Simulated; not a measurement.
Run this with the program, Python API and show what comes out.

`alb2h6n_scan.py`
```python
"""Stretching a bond of AlB2H6N, the rest held rigid."""

from dataclasses import dataclass

import dft as az
import numpy as np


@dataclass(frozen=True)
class Options:
    basis_set: str = "cc-pVDZ"
    xc: str = "CAM-B3LYP"


cfg = Options()


def main() -> None:
    geometry = (
        az.Crystal.molecule()
        .atom("B", (-0.2514, 1.0036, -1.5116))
        .atom("B", (-0.4263, -0.5576, -1.1269))
        .atom("Al", (0.0157, -1.1839, 0.7686))
        .atom("N", (0.6995, 0.097, 2.0825))
        .atom("H", (-0.5679, 1.3997, -2.6334))
        .atom("H", (0.0567, 1.8506, -0.7184))
        .atom("H", (-0.7528, -1.3359, -1.9306))
        .atom("H", (-0.0304, -2.7133, 1.1613))
        .atom("H", (-0.1252, 0.8216, 2.2009))
        .atom("H", (1.4652, 0.5672, 1.7105))
    )

    symbols = [site.symbol for site in geometry.cartesian_sites]
    start = np.array([site.position_ang for site in geometry.cartesian_sites])
    axis = (start[3] - start[2]) / np.linalg.norm(start[3] - start[2])
    moving = [3, 8, 9]
    lengths, energies = [1.723, 1.802, 1.88, 1.958, 2.037, 2.115, 2.193, 2.311], []
    for length in lengths:
        xyz = start.copy()
        xyz[moving] += (length - np.linalg.norm(start[3] - start[2])) * axis
        point = az.Crystal.molecule()
        for symbol, place in zip(symbols, xyz):
            point = point.atom(symbol, place.tolist())
        model = point.calculation()
        model = model.basis(gaussian=cfg.basis_set).functional(cfg.xc)
        rep = model.run().report
        energies.append(rep["free_energy_ev"])
        print(f"r = {length:6.3f} A  E = {energies[-1]:.5f} eV  <S^2> = {abs(rep['mean_field']['state']['spin_squared']):.3f}")

    # quartic fit about the minimum
    fit = np.polynomial.Polynomial.fit(lengths, np.array(energies) - min(energies), 4).convert()
    roots = [r.real for r in fit.deriv().roots() if abs(r.imag) < 1e-9 and fit.deriv(2)(r.real) > 0]
    r_e = min(roots, key=lambda r: abs(r - lengths[int(np.argmin(energies))]))
    print(f"minimum of the fit at {r_e:.4f} A, force constant {fit.deriv(2)(r_e):.2f} eV/A^2")


if __name__ == "__main__":
    main()
```

Output of `python alb2h6n_scan.py`:
```text
r =  1.723 A  E = -9531.99606 eV  <S^2> = 0.000
r =  1.802 A  E = -9532.16391 eV  <S^2> = 0.000
r =  1.880 A  E = -9532.18478 eV  <S^2> = 0.000
r =  1.958 A  E = -9532.10379 eV  <S^2> = 0.000
r =  2.037 A  E = -9531.94933 eV  <S^2> = 0.000
r =  2.115 A  E = -9531.74816 eV  <S^2> = 0.000
r =  2.193 A  E = -9531.51536 eV  <S^2> = 0.000
r =  2.311 A  E = -9531.12952 eV  <S^2> = 0.000
minimum of the fit at 1.8547 A, force constant 18.79 eV/A^2
```

What to keep in mind:
- Total energies depend on the basis set; only differences at equal settings carry meaning.
- The rest of the molecule is held rigid at a force-field or estimated start geometry, and the basis set is modest; single-reference methods fail as a bond breaks.
- The orbitals are restricted, so S² is zero by construction.
- Hardware and time: 24 s on 1 thread of Arm Neoverse V1, on a shared host, peak memory 0.27 GiB.
